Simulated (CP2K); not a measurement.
**GeH4S (SMILES [H][Ge]([H])([H])[SH]): GFN1-xTB**

Aim: the vertical ionisation energy of GeH4S at GFN1-xTB, from 2 runs. 

Program for the calculation: CP2K 2026.2.

2 further runs of the same task are left out: 1 that didn't finish, 1 set aside as unsound or not needed.

### 1 The structure to begin with

The species is GeH4S (6 atoms), meant as a singlet with charge 0. As SMILES, `[H][Ge]([H])([H])[SH]`. Geometry: a GFN2-xTB relaxation, a rough one for these elements and not checked as a minimum.

Bond lengths: Ge1–S2 2.194 Å, S2–H3 1.327 Å, Ge1–H4 1.492 Å, Ge1–H5 1.501 Å, Ge1–H6 1.501 Å. Angles: Ge1–S2–H3 94.3°, S2–Ge1–H4 107.2°, S2–Ge1–H5 110.9°, S2–Ge1–H6 110.5°, H4–Ge1–H5 109.9°, H4–Ge1–H6 109.6°, H5–Ge1–H6 108.7°.

### 2 Energy and forces at GFN1-xTB

molecule.inp

```
&GLOBAL
  PROJECT_NAME molecule
  RUN_TYPE ENERGY_FORCE
  PRINT_LEVEL MEDIUM
&END

&FORCE_EVAL
  METHOD QS
  &DFT
    &QS
      METHOD XTB
      EPS_DEFAULT 1.0E-10
      &XTB
        GFN_TYPE 1
        CHECK_ATOMIC_CHARGES F
      &END
    &END
    &POISSON
      PERIODIC NONE
      POISSON_SOLVER ANALYTIC
    &END
    &SCF
      SCF_GUESS ATOMIC
      EPS_SCF 1.0E-07
      MAX_SCF 50
      &OT
        MINIMIZER DIIS
        PRECONDITIONER FULL_ALL
      &END
      &OUTER_SCF
        EPS_SCF 1.0E-07
        MAX_SCF 5
      &END
    &END
    # extra output
    &PRINT
      &MOMENTS
        PERIODIC F
        REFERENCE COM
        MAX_MOMENT 1
      &END
      &MO_CUBES
        NLUMO 5
        NHOMO -1
        WRITE_CUBE F
      &END
      &HIRSHFELD OFF
      &END
    &END
  &END
  &SUBSYS
    &CELL
      ABC 14.7 14.4 14.9
      PERIODIC NONE
    &END
    &COORD
      UNIT bohr
      Ge     0.3800428    -0.0203712    -0.9506645
      S      0.4921603     0.0406291     3.1939395
      H     -2.0019570     0.1019507     3.4507533
      H      3.0500180    -0.0440495    -1.8564103
      H     -0.9607746     2.2660084    -1.9621593
      H     -0.9595084    -2.3441864    -1.8754587
    &END
    &TOPOLOGY
      &CENTER_COORDINATES
      &END
    &END
  &END
  # extra output
  &PRINT
    &FORCES ON
    &END
  &END
&END
```

Run with:

```sh
$ OMP_NUM_THREADS=1 cp2k.psmp molecule.inp > molecule.out
```

Log:

```text
CP2K| version string:                                       CP2K version 2026.2
[...]
 GLOBAL| Method name                                                        CP2K
[...]
 GLOBAL| Run type                                                   ENERGY_FORCE
[...]
                             - Atoms:                                          6
[...]
                             - Spherical basis functions:                     26
[...]
 Number of electrons:                                                         14
[...]
     1 OT DIIS     0.15E+00    0.0     0.26995199        -7.4027126698 -7.40E+00
[...]
    11 OT DIIS     0.15E+00    0.0     0.00000005        -7.5630749006 -3.75E-13
  *** SCF run converged in    11 steps ***
[...]
 TB_DIPOLE| Moment [Debye]         -0.94363970       0.03825841       0.62284431
 TB_DIPOLE| Derivative [a.u.]       0.00000000       0.00000000       0.00000000
[...]
 ENERGY| Total FORCE_EVAL ( QS ) energy [hartree]             -7.563074900622324
 FORCES| Atomic forces [hartree/bohr]
 FORCES|   Atom     x               y               z               |f|
 FORCES|      1 -6.32654084E-04 -3.32766023E-04  3.82429683E-03   3.89053090E-03
 FORCES|      2 -3.75140207E-03  1.85890933E-04 -9.32079496E-03   1.00491189E-02
 FORCES|      3  2.98997289E-03 -9.64048462E-05  1.44459072E-03   3.32205872E-03
 FORCES|      4 -4.97302770E-03  1.43879542E-04  1.46170788E-03   5.18539253E-03
 FORCES|      5  3.26437786E-03 -5.21485985E-03  1.52306725E-03   6.33803282E-03
 FORCES|      6  3.10273310E-03  5.31426025E-03  1.06713228E-03   6.24556530E-03
 FORCES| Sum    -1.30971622E-16 -8.23993651E-17  4.68375339E-17
 FORCES| Total atomic force                                       1.61669341E-16
[...]
```

Wall time 1.2 s (1 thread of Arm Neoverse N1, shared host); peak memory 0.15 GiB.

### 3 The doublet cation at the same level

job.inp

```
&GLOBAL
    PROJECT_NAME job
    RUN_TYPE ENERGY_FORCE
    PRINT_LEVEL MEDIUM
&END GLOBAL
&FORCE_EVAL
    METHOD Quickstep
    &DFT
        CHARGE 1
        MULTIPLICITY 2
        SPIN_POLARIZED T
        # Quickstep
        &QS
            METHOD XTB
            EPS_DEFAULT 1.0E-10
            &XTB
                GFN_TYPE 1
                CHECK_ATOMIC_CHARGES F
            &END XTB
        &END QS
        # cluster boundary conditions
        &POISSON
            PERIODIC NONE
            POISSON_SOLVER ANALYTIC
        &END POISSON
        # self-consistent field
        &SCF
            SCF_GUESS ATOMIC
            EPS_SCF 1.0E-07
            MAX_SCF 40
            &OT
                MINIMIZER CG
                PRECONDITIONER FULL_SINGLE_INVERSE
            &END OT
            &OUTER_SCF
                EPS_SCF 1.0E-07
                MAX_SCF 10
            &END OUTER_SCF
        &END SCF
        &PRINT
            &MOMENTS
                PERIODIC F
                REFERENCE COM
                MAX_MOMENT 1
            &END MOMENTS
            &MO_CUBES
                NLUMO 5
                NHOMO -1
                WRITE_CUBE F
            &END MO_CUBES
            &HIRSHFELD OFF
            &END HIRSHFELD
        &END PRINT
    &END DFT
    &SUBSYS
        &CELL
            ABC 14.7 14.4 14.9
            PERIODIC NONE
        &END CELL
        &COORD
            UNIT bohr
            Ge     0.3800428    -0.0203712    -0.9506645
            S      0.4921603     0.0406291     3.1939395
            H     -2.0019570     0.1019507     3.4507533
            H      3.0500180    -0.0440495    -1.8564103
            H     -0.9607746     2.2660084    -1.9621593
            H     -0.9595084    -2.3441864    -1.8754587
        &END COORD
        &TOPOLOGY
            &CENTER_COORDINATES
            &END CENTER_COORDINATES
        &END TOPOLOGY
    &END SUBSYS
    # extra output
    &PRINT
        &FORCES ON
        &END FORCES
    &END PRINT
&END FORCE_EVAL
```

Run with:

```sh
$ OMP_NUM_THREADS=1 cp2k.psmp -i job.inp > job.out 2>&1
```

Log:

```text
CP2K| version string:                                       CP2K version 2026.2
[...]
 GLOBAL| Method name                                                        CP2K
[...]
 GLOBAL| Run type                                                   ENERGY_FORCE
[...]
                             - Atoms:                                          6
[...]
                             - Spherical basis functions:                     26
[...]
 Number of electrons:                                                          7
[...]
     1 OT CG       0.80E-01    0.0     0.11818845        -6.8117041446 -6.81E+00
[...]
    16 OT CG       0.23E+00    0.0     0.00000007        -6.9944707043 -4.57E-13
  *** SCF run converged in    16 steps ***
[...]
 TB_DIPOLE| Moment [Debye]         -2.15950431      -0.07238234      -0.32008478
 TB_DIPOLE| Derivative [a.u.]       0.00000000       0.00000000       0.00000000
[...]
 ENERGY| Total FORCE_EVAL ( QS ) energy [hartree]             -6.994470704271241
 FORCES| Atomic forces [hartree/bohr]
 FORCES|   Atom     x               y               z               |f|
 FORCES|      1  1.97912876E-02  1.63461872E-03  5.68486221E-03   2.06563477E-02
 FORCES|      2 -6.28696716E-03 -2.21796750E-04 -1.10091671E-02   1.26797835E-02
 FORCES|      3  2.17094941E-04  4.81188281E-04  5.30071090E-03   5.32693237E-03
 FORCES|      4  1.65395044E-05 -1.07691812E-03  5.31288097E-04   1.20095514E-03
 FORCES|      5 -7.48792677E-03  1.42402141E-03  3.60543463E-04   7.63065370E-03
 FORCES|      6 -6.25002811E-03 -2.24111354E-03 -8.68237587E-04   6.69621369E-03
 FORCES| Sum    -8.15320034E-17 -5.24753851E-17  3.33934269E-17
 FORCES| Total atomic force                                       1.02548791E-16
[...]
```

It took 1.9 s on 1 thread of Arm Neoverse N1, shared host; peak memory 0.15 GiB.

### 4 What came out

At GFN1-xTB:

| quantity | value |
| --- | --- |
| singlet GeH4S: total energy | -7.56307 Eh |
| singlet GeH4S: dipole moment (from atomic charges alone) | 1.13 D |
| singlet GeH4S: HOMO energy | -12.03 eV |
| singlet GeH4S: dispersion energy | -3.87 kJ/mol |
| singlet GeH4S: largest force on an atom | 0.517 eV/Å |
| doublet cation: total energy | -6.99447 Eh |
| doublet cation: HOMO energy (highest over α and β) | -18.68 eV |
| doublet cation: dispersion energy | -3.87 kJ/mol |
| doublet cation: largest force on an atom | 1.062 eV/Å |
| vertical ionisation energy (to the doublet cation) | 15.473 eV |

Removing an electron at fixed nuclei costs 15.47 eV (1493 kJ/mol). The largest force (singlet GeH4S) is 0.52 eV/Å: the shape isn't a stationary point for this species at this level. No empirical shift is applied, and without it xTB methods put this difference several eV too high. The dipole (singlet GeH4S) comes from point charges on the atoms alone, without atomic dipoles, so it is partial.
